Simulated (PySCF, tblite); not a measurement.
# C5H3BrF3NS, a complex of two parts: infrared bands, NMR shifts, interaction energy and electronic excitations

Wanted: the infrared bands, NMR shifts, interaction energy and electronic excitations for `FC(F)=C(F)Br` with `c1cscn1`.

Programs: tblite 0.8.0 and PySCF 2.14.0. All values are calculated, for the isolated system unless a continuum is named. Atoms count from 0, parts from 1.

## Step 1: The system as given

14 atoms, charge 0, multiplicity 1; geometry: rigid parts in contact. Parts: 1 = atoms 0–5, `FC(F)=C(F)Br`, charge 0; 2 = atoms 6–13, `c1cscn1`, charge 0.

## Step 2: Search for minima with GFN2-xTB

The job: settings as JSON, then the geometry in Å.

```
{"job": {"kind": "dock", "xc": "GFN2-xTB", "basis": "xTB"}, "charge": 0, "multiplicity": 1, "parts": [{"atoms": "0-5", "charge": 0, "multiplicity": 1}, {"atoms": "6-13", "charge": 0, "multiplicity": 1}]}
F     -1.023284    -1.402209     0.308503
C     -0.636910    -0.141113     0.279563
F     -1.546598     0.661486     0.801413
C      0.530963     0.258625    -0.216375
F      0.882149     1.539293    -0.225903
Br     1.793681    -0.916083    -0.947201
C      1.802512     1.850022    -2.793743
C      2.992622     1.384370    -3.255403
S      2.751093    -0.026398    -4.207385
C      1.048269     0.131592    -3.898741
N      0.719984     1.129527    -3.167812
H      1.664398     2.717879    -2.175357
H      3.976923     1.775409    -3.097759
H      0.350806    -0.572791    -4.305218
```

Method: GFN2-xTB search for minima from random contacts, gas phase.

Launch:

```
$ OMP_NUM_THREADS=1 python cluster_run.py task.json out
```

The driver reads the jobs from task.json and runs them one after another.

Output:

```text
step      E/eV     max force
  0    -996.21003    0.369
  1    -996.21404    0.341
  2    -996.22481    0.265
  3    -996.23396    0.328
  4    -996.24234    0.227
  5    -996.24815    0.234
  6    -996.25303    0.264
  7    -996.25811    0.294
  8    -996.26405    0.265
  9    -996.27135    0.226
 10    -996.27872    0.236
 11    -996.28353    0.162
 12    -996.28600    0.112
 13    -996.28744    0.088
 14    -996.28861    0.086
 15    -996.28999    0.112
 16    -996.29169    0.110
 17    -996.29333    0.092
 18    -996.29448    0.072
 19    -996.29506    0.035
 20    -996.29535    0.029
 21    -996.29553    0.029
 22    -996.29566    0.028
 23    -996.29578    0.023
 24    -996.29595    0.027
 25    -996.29615    0.039
 26    -996.29636    0.055
 27    -996.29660    0.065
 28    -996.29694    0.066
 29    -996.29748    0.057
 30    -996.29815    0.068
 31    -996.29881    0.061
 32    -996.29944    0.070
 33    -996.30022    0.084
 34    -996.30126    0.093
 35    -996.30263    0.100
 36    -996.30419    0.119
 37    -996.30598    0.121
 38    -996.30838    0.147
 39    -996.31115    0.154
 40    -996.31334    0.116
 41    -996.31402    0.124
 42    -996.31440    0.194
 43    -996.31634    0.084
 44    -996.31730    0.077
 45    -996.32143    0.085
 46    -996.32254    0.147
 47    -996.32323    0.142
 48    -996.32383    0.070
 49    -996.32426    0.127
 50    -996.32482    0.056
 51    -996.32553    0.100
 52    -996.32646    0.112
 53    -996.32811    0.138
 54    -996.32961    0.106
 55    -996.32953    0.313
 56    -996.33179    0.103
 57    -996.33295    0.101
 58    -996.33457    0.379
 59    -996.33681    0.104
 60    -996.33816    0.095
 61    -996.33726    0.302
 62    -996.34047    0.085
 63    -996.34135    0.070
 64    -996.33912    0.414
 65    -996.34319    0.069
 66    -996.34388    0.040
 67    -996.34416    0.211
 68    -996.34524    0.078
 69    -996.34563    0.065
 70    -996.34636    0.179
 71    -996.34680    0.044
 72    -996.34698    0.039
 73    -996.34718    0.053
 74    -996.34729    0.043
 75    -996.34747    0.036
 76    -996.34760    0.031
 77    -996.34778    0.034
 78    -996.34797    0.028
 79    -996.34811    0.032
 80    -996.34820    0.022
 81    -996.34826    0.021
 82    -996.34831    0.022
 83    -996.34837    0.021
 84    -996.34845    0.025
 85    -996.34855    0.030
 86    -996.34869    0.034
 87    -996.34889    0.045
 88    -996.34915    0.052
 89    -996.34940    0.043
 90    -996.34962    0.054
 91    -996.34988    0.050
 92    -996.35008    0.035
 93    -996.35020    0.034
 94    -996.35029    0.039
 95    -996.35035    0.029
 96    -996.35041    0.018
 97    -996.35045    0.012

distinct minima (kcal/mol above the one taken): 0.00
binding energy -5.167 kcal/mol
```

The steps of the relaxation:

```csv
step,energy from step 0 (eV),largest force (eV/Å)
0,0.0000,0.3692
4,-0.0323,0.2263
8,-0.0540,0.2654
12,-0.0760,0.1110
16,-0.0817,0.1104
20,-0.0853,0.0287
24,-0.0859,0.0270
28,-0.0869,0.0661
32,-0.0894,0.0694
36,-0.0942,0.1194
40,-0.1033,0.1158
44,-0.1073,0.0764
48,-0.1138,0.0704
52,-0.1164,0.1124
56,-0.1218,0.1028
60,-0.1281,0.0951
64,-0.1291,0.4134
68,-0.1352,0.0776
72,-0.1370,0.0395
76,-0.1376,0.0309
80,-0.1382,0.0220
84,-0.1384,0.0253
88,-0.1391,0.0523
92,-0.1401,0.0346
96,-0.1404,0.0183
97,-0.1404,0.0115
```

Distances of close pairs at the start and the end, largest changes first:

```csv
bond,before (Å),after (Å),change (Å)
S8–C9,1.738,1.731,-0.007
C9–N10,1.280,1.283,+0.004
C3–Br5,1.873,1.870,-0.003
C1–F2,1.321,1.319,-0.002
C6–N10,1.353,1.355,+0.001
C1–C3,1.330,1.329,-0.001
F0–C1,1.319,1.318,-0.001
C3–F4,1.328,1.329,+0.001
```

Contacts between the parts in the structure taken on (a selection, picked against the atoms' radii; other short pairs can be missing):

```csv
atoms,distance (Å),kind (by distance and angle),angle (°)
C1···N10,2.84,inside the van der Waals sum,–
```

## Step 3: Harmonic vibrations: GFN2-xTB

The job: settings as JSON, then the geometry in Å.

```
{"job": {"kind": "ir", "xc": "GFN2-xTB", "basis": "xTB"}, "charge": 0, "multiplicity": 1, "parts": [{"atoms": "0-5", "charge": 0, "multiplicity": 1}, {"atoms": "6-13", "charge": 0, "multiplicity": 1}]}
F     -0.922168    -0.963007    -1.014455
C     -0.541586     0.072695    -0.292850
F     -1.490119     0.985120    -0.209847
C      0.636983     0.144092     0.316945
F      0.990234     1.190528     1.055592
Br     1.946451    -1.178795     0.141004
C      1.874713     1.721485    -2.667266
C      2.748858     1.601164    -3.699741
S      2.332483     0.251291    -4.678207
C      1.003400    -0.042934    -3.608926
N      0.896812     0.784758    -2.633883
H      1.899581     2.478076    -1.903652
H      3.594732     2.211790    -3.939172
H      0.336231    -0.866654    -3.766960
```

Method: GFN2-xTB harmonic vibrations, gas phase.

Output:

```text
mode    cm-1     km/mol
  1     -12.8      0.26
  2      -6.2      0.54
  3      11.3      0.15
  4      22.4      0.05
  5      44.9      0.09
  6      74.6      0.77
  7     129.0      4.74
  8     152.8      0.18
  9     275.8      4.85
 10     332.6     13.52
 11     354.0     13.93
 12     419.8     36.75
 13     433.1      0.38
 14     453.2      3.33
 15     588.8     10.48
 16     612.8      0.60
 17     621.5      2.55
 18     746.2      4.39
 19     761.1      4.63
 20     779.3      4.68
 21     834.5      2.35
 22     844.2     52.79
 23     878.6      3.81
 24     958.3    113.15
 25    1052.2      1.75
 26    1112.9      1.51
 27    1148.5    193.84
 28    1153.6     12.23
 29    1231.6    178.74
 30    1309.3     34.73
 31    1439.4     33.61
 32    1518.7    114.58
 33    1758.6     59.24
 34    3132.3      7.27
 35    3164.7      0.76
 36    3180.5      2.67
```

The strongest bands and the atoms that carry them:

```csv
cm⁻¹,km/mol,atoms
844,52.8,"C9 41 %, C7 22 %, H13 11 %"
958,113.2,"C3 52 %, F2 24 %, F0 13 %"
1148,193.8,"C3 48 %, F4 25 %, C1 14 %"
1232,178.7,"C1 71 %, F0 16 %, F2 12 %"
1519,114.6,"N10 35 %, C9 34 %, C6 15 %, C7 11 %"
1759,59.2,"C1 54 %, C3 43 %"
```

Strongest bands of the parts alone (cm⁻¹, km/mol): part 1: 955 (123), 1147 (205), 1228 (202); part 2: 836 (66), 1308 (32), 1525 (121).

On forming the cluster at 298.15 K and 1 atm (harmonic, kcal/mol): zero-point energy +0.31, all enthalpy terms beyond the electronic energy +0.08, −TΔS +12.82. 2 imaginary modes are left out of these sums, so they are rough.

## Step 4: NMR shieldings: PBE0/pcSseg-1

Same as in step 3 but for these lines:

```diff
@@ -1,2 +1,2 @@
-{"job": {"kind": "ir", "xc": "GFN2-xTB", "basis": "xTB"}, "charge": 0, "multiplicity": 1, "parts": [{"atoms": "0-5", "charge": 0, "multiplicity": 1}, {"atoms": "6-13", "charge": 0, "multiplicity": 1}]}
+{"job": {"kind": "nmr", "xc": "PBE0", "basis": "pcSseg-1"}, "charge": 0, "multiplicity": 1, "parts": [{"atoms": "0-5", "charge": 0, "multiplicity": 1}, {"atoms": "6-13", "charge": 0, "multiplicity": 1}]}
 F     -0.922168    -0.963007    -1.014455
```

Method: GIAO PBE0/pcSseg-1 NMR shielding, non-relativistic, gas phase.

Output:

```text
coarse grid: 67984 points
cycle   1  E = -3517.4260754884  dE =  8.493e-01  |g| = 1.020e+00  |ddm| = 3.862e+00
cycle   2  E = -3517.2899369577  dE =  1.361e-01  |g| = 1.235e+00  |ddm| = 1.257e+00
cycle   3  E = -3517.5279820004  dE = -2.380e-01  |g| = 2.615e-01  |ddm| = 9.447e-01
cycle   4  E = -3517.5384355851  dE = -1.045e-02  |g| = 7.791e-02  |ddm| = 2.182e-01
cycle   5  E = -3517.5393369388  dE = -9.014e-04  |g| = 3.583e-02  |ddm| = 9.128e-02
cycle   6  E = -3517.5396079069  dE = -2.710e-04  |g| = 5.306e-03  |ddm| = 3.209e-02
cycle   7  E = -3517.5396113247  dE = -3.418e-06  |g| = 2.756e-03  |ddm| = 6.358e-03
final grid: 142784 points
cycle   8  E = -3517.5396692172  dE =  3.947e-06  |g| = 4.826e-03  |ddm| = 6.538e-03
cycle   9  E = -3517.5396544262  dE =  1.479e-05  |g| = 8.967e-03  |ddm| = 1.205e-02
cycle  10  E = -3517.5396748642  dE = -2.044e-05  |g| = 6.871e-04  |ddm| = 8.203e-03
cycle  11  E = -3517.5396749587  dE = -9.449e-08  |g| = 8.310e-05  |ddm| = 5.498e-04
cycle  12  E = -3517.5396749600  dE = -1.299e-09  |g| = 2.008e-05  |ddm| = 8.003e-05
cycle  13  E = -3517.5396749601  dE = -8.731e-11  |g| = 3.061e-06  |ddm| = 1.746e-05
converged SCF energy = -3517.5396749601

GIAO shielding tensors (ppm)
atom      isotropic    diamagn.    paramagn.     s11        s22        s33       span
  0 F      284.820     474.381    -189.561    252.290    287.580    314.592     62.302
  1 C       19.389     250.213    -230.824    -44.895     41.680     61.382    106.277
  2 F      267.469     472.623    -205.154    219.524    285.644    297.240     77.716
  3 C       46.700     249.527    -202.827     13.395     60.134     66.573     53.178
  4 F      331.736     472.455    -140.719    269.752    338.000    387.456    117.704
  5 Br    2072.810    3123.161   -1050.351   1590.664   1816.052   2811.715   1221.051
  6 C       40.854     248.203    -207.349    -39.133     43.830    117.865    156.998
  7 C       58.849     265.179    -206.330    -28.932     60.172    145.308    174.240
  8 S      233.104    1055.388    -822.285      0.297    285.721    413.293    412.996
  9 C       29.862     249.567    -219.705    -50.184     29.420    110.351    160.535
 10 N      -87.445     319.953    -407.399   -380.969   -117.132    235.765    616.733
 11 H       23.655      31.143      -7.488     19.773     23.356     27.836      8.063
 12 H       24.445      28.884      -4.439     21.485     24.786     27.063      5.578
 13 H       23.279      29.893      -6.614     19.100     23.138     27.599      8.499

== part 1 alone, relaxed ==
coarse grid: 33592 points
cycle   1  E = -2948.7637514257  dE = -1.541e-01  |g| = 9.953e-01  |ddm| = 2.546e+00
cycle   2  E = -2948.6382836867  dE =  1.255e-01  |g| = 1.210e+00  |ddm| = 1.127e+00
cycle   3  E = -2948.8542191615  dE = -2.159e-01  |g| = 2.455e-01  |ddm| = 8.341e-01
cycle   4  E = -2948.8625877493  dE = -8.369e-03  |g| = 5.178e-02  |ddm| = 1.508e-01
cycle   5  E = -2948.8628053169  dE = -2.176e-04  |g| = 1.794e-02  |ddm| = 3.800e-02
cycle   6  E = -2948.8628740291  dE = -6.871e-05  |g| = 4.259e-03  |ddm| = 1.488e-02
cycle   7  E = -2948.8628774681  dE = -3.439e-06  |g| = 1.619e-03  |ddm| = 4.315e-03
final grid: 70304 points
cycle   8  E = -2948.8628393179  dE =  6.649e-07  |g| = 2.547e-03  |ddm| = 3.201e-03
cycle   9  E = -2948.8628373222  dE =  1.996e-06  |g| = 4.151e-03  |ddm| = 5.062e-03
cycle  10  E = -2948.8628404110  dE = -3.089e-06  |g| = 2.718e-04  |ddm| = 3.265e-03
cycle  11  E = -2948.8628404275  dE = -1.657e-08  |g| = 2.595e-05  |ddm| = 1.995e-04
cycle  12  E = -2948.8628404277  dE = -1.119e-10  |g| = 6.618e-06  |ddm| = 2.006e-05
converged SCF energy = -2948.8628404277

GIAO shielding tensors (ppm)
atom      isotropic    diamagn.    paramagn.     s11        s22        s33       span
  0 F      288.784     471.587    -182.804    249.589    294.416    322.346     72.756
  1 C       21.011     247.772    -226.761    -42.571     46.305     59.299    101.870
  2 F      268.644     470.670    -202.026    227.753    285.179    293.001     65.248
  3 C       48.689     246.483    -197.795     16.646     60.007     69.413     52.766
  4 F      323.762     470.195    -146.433    257.472    335.681    378.133    120.661
  5 Br    2057.665    3120.795   -1063.130   1555.742   1792.516   2824.737   1268.995

== part 2 alone, relaxed ==
coarse grid: 7808 points
cycle   1  E = -568.6184086600  dE =  9.830e-01  |g| = 3.036e-01  |ddm| = 2.854e+00
cycle   2  E = -568.5714742467  dE =  4.693e-02  |g| = 5.373e-01  |ddm| = 8.273e-01
cycle   3  E = -568.6417145518  dE = -7.024e-02  |g| = 5.723e-02  |ddm| = 5.752e-01
cycle   4  E = -568.6423589691  dE = -6.444e-04  |g| = 2.671e-02  |ddm| = 6.776e-02
cycle   5  E = -568.6425122241  dE = -1.533e-04  |g| = 1.029e-02  |ddm| = 2.981e-02
cycle   6  E = -568.6425378951  dE = -2.567e-05  |g| = 3.299e-03  |ddm| = 1.161e-02
cycle   7  E = -568.6425406224  dE = -2.727e-06  |g| = 8.603e-04  |ddm| = 3.679e-03
final grid: 72480 points
cycle   8  E = -568.6734637709  dE = -9.912e-06  |g| = 8.714e-03  |ddm| = 2.192e-02
cycle   9  E = -568.6734283650  dE =  3.541e-05  |g| = 1.428e-02  |ddm| = 2.286e-02
cycle  10  E = -568.6734822820  dE = -5.392e-05  |g| = 1.925e-03  |ddm| = 1.615e-02
cycle  11  E = -568.6734831825  dE = -9.005e-07  |g| = 2.858e-04  |ddm| = 1.754e-03
cycle  12  E = -568.6734832024  dE = -1.991e-08  |g| = 4.590e-05  |ddm| = 3.452e-04
cycle  13  E = -568.6734832028  dE = -4.250e-10  |g| = 2.711e-05  |ddm| = 8.164e-05
converged SCF energy = -568.6734832028

GIAO shielding tensors (ppm)
atom      isotropic    diamagn.    paramagn.     s11        s22        s33       span
  0 C       40.628     251.075    -210.447    -37.648     43.870    115.661    153.309
  1 C       59.314     260.244    -200.930    -28.967     61.195    145.714    174.681
  2 S      229.759    1056.441    -826.682    -12.996    287.734    414.539    427.535
  3 C       30.795     257.189    -226.395    -47.074     31.380    108.078    155.152
  4 N      -90.984     327.854    -418.838   -395.495   -118.956    241.499    636.993
  5 H       23.622      30.216      -6.595     20.103     23.043     27.719      7.616
  6 H       24.487      31.103      -6.615     21.840     24.268     27.354      5.514
  7 H       23.308      29.874      -6.566     19.878     22.209     27.838      7.959
```

Wall time 2 min (1 thread of Intel Xeon at 2.70GHz, shared host); peak memory 1 GiB.

The references, computed at this level on geometries of the same kind, shield at (ppm): ¹H TMS 31.72, ¹³C TMS 186.9, ¹⁹F CFCl3 170.9, ¹⁵N NH3 267.7, ³³S CS2 504, ⁷⁹Br HBr 2622. Their shielding less the atom's gives the shift. The references are single molecules in the gas phase, so shifts against H2O, NH3, PH3, H3PO4 or CFCl3 are not on the usual liquid scales and can be off by tens of ppm.

```csv
atoms,environment,σ (ppm),δ (ppm)
C1,"carbon bonded to C, 2 F",19.4,167.5
C9,"carbon bonded to N, S, H",29.9,157.1
C6,"carbon bonded to C, N, H",40.9,146.1
C3,"carbon bonded to C, Br, F",46.7,140.2
C7,"carbon bonded to C, S, H",58.8,128.1
H13,"hydrogen on a carbon bonded to N, S",23.28,8.44
H11,"hydrogen on a carbon bonded to C, N",23.66,8.06
H12,"hydrogen on a carbon bonded to C, S",24.44,7.27
F2,fluorine bonded to C,267.5,-96.5
F0,fluorine bonded to C,284.8,-113.9
F4,fluorine bonded to C,331.7,-160.8
Br5,bromine bonded to C,2073,549
S8,sulfur bonded to 2 C,233,271
N10,nitrogen bonded to 2 C,-87.4,355.2
```

The run also stored atomic charges by several schemes (e):

```csv
atoms,Mulliken,IAO,Hirshfeld,ESP fit
F0,-0.23,-0.23,-0.06,-0.19
C1,0.63,0.53,0.14,0.53
F2,-0.23,-0.23,-0.06,-0.15
C3,0.13,0.09,0.02,-0.28
F4,-0.24,-0.24,-0.07,-0.02
Br5,-0.05,0.07,0.01,0.06
C6,0.18,-0.07,-0.02,-0.05
C7,-0.35,-0.34,-0.09,-0.24
S8,0.22,0.32,0.11,0.06
C9,0.00,-0.16,-0.01,-0.03
N10,-0.43,-0.28,-0.16,-0.25
```

Mayer bond orders: F0–C1 1.02, C1–F2 1.02, C1–C3 1.66, C3–F4 0.97, C3–Br5 1.05, C6–C7 1.56, C7–S8 1.20, S8–C9 1.15, C9–N10 1.66, N10–C6 1.27.

Ring of atoms C6, C7, S8, C9, N10: NICS(0) -13.5, NICS(1) -12.4, NICS(1)zz -30.7 ppm (means of both faces).

Against the parts alone, each relaxed by itself:

```csv
atom,σ alone (ppm),σ in the cluster,shift on binding (ppm)
Br5,2057.66,2072.81,-15.15
F4,323.76,331.74,-7.97
F0,288.78,284.82,+3.96
N10,-90.98,-87.45,-3.54
S8,229.76,233.10,-3.34
H12,24.49,24.44,+0.04
H11,23.62,23.66,-0.03
H13,23.31,23.28,+0.03
```

(Part 1 of 3 ends here.)
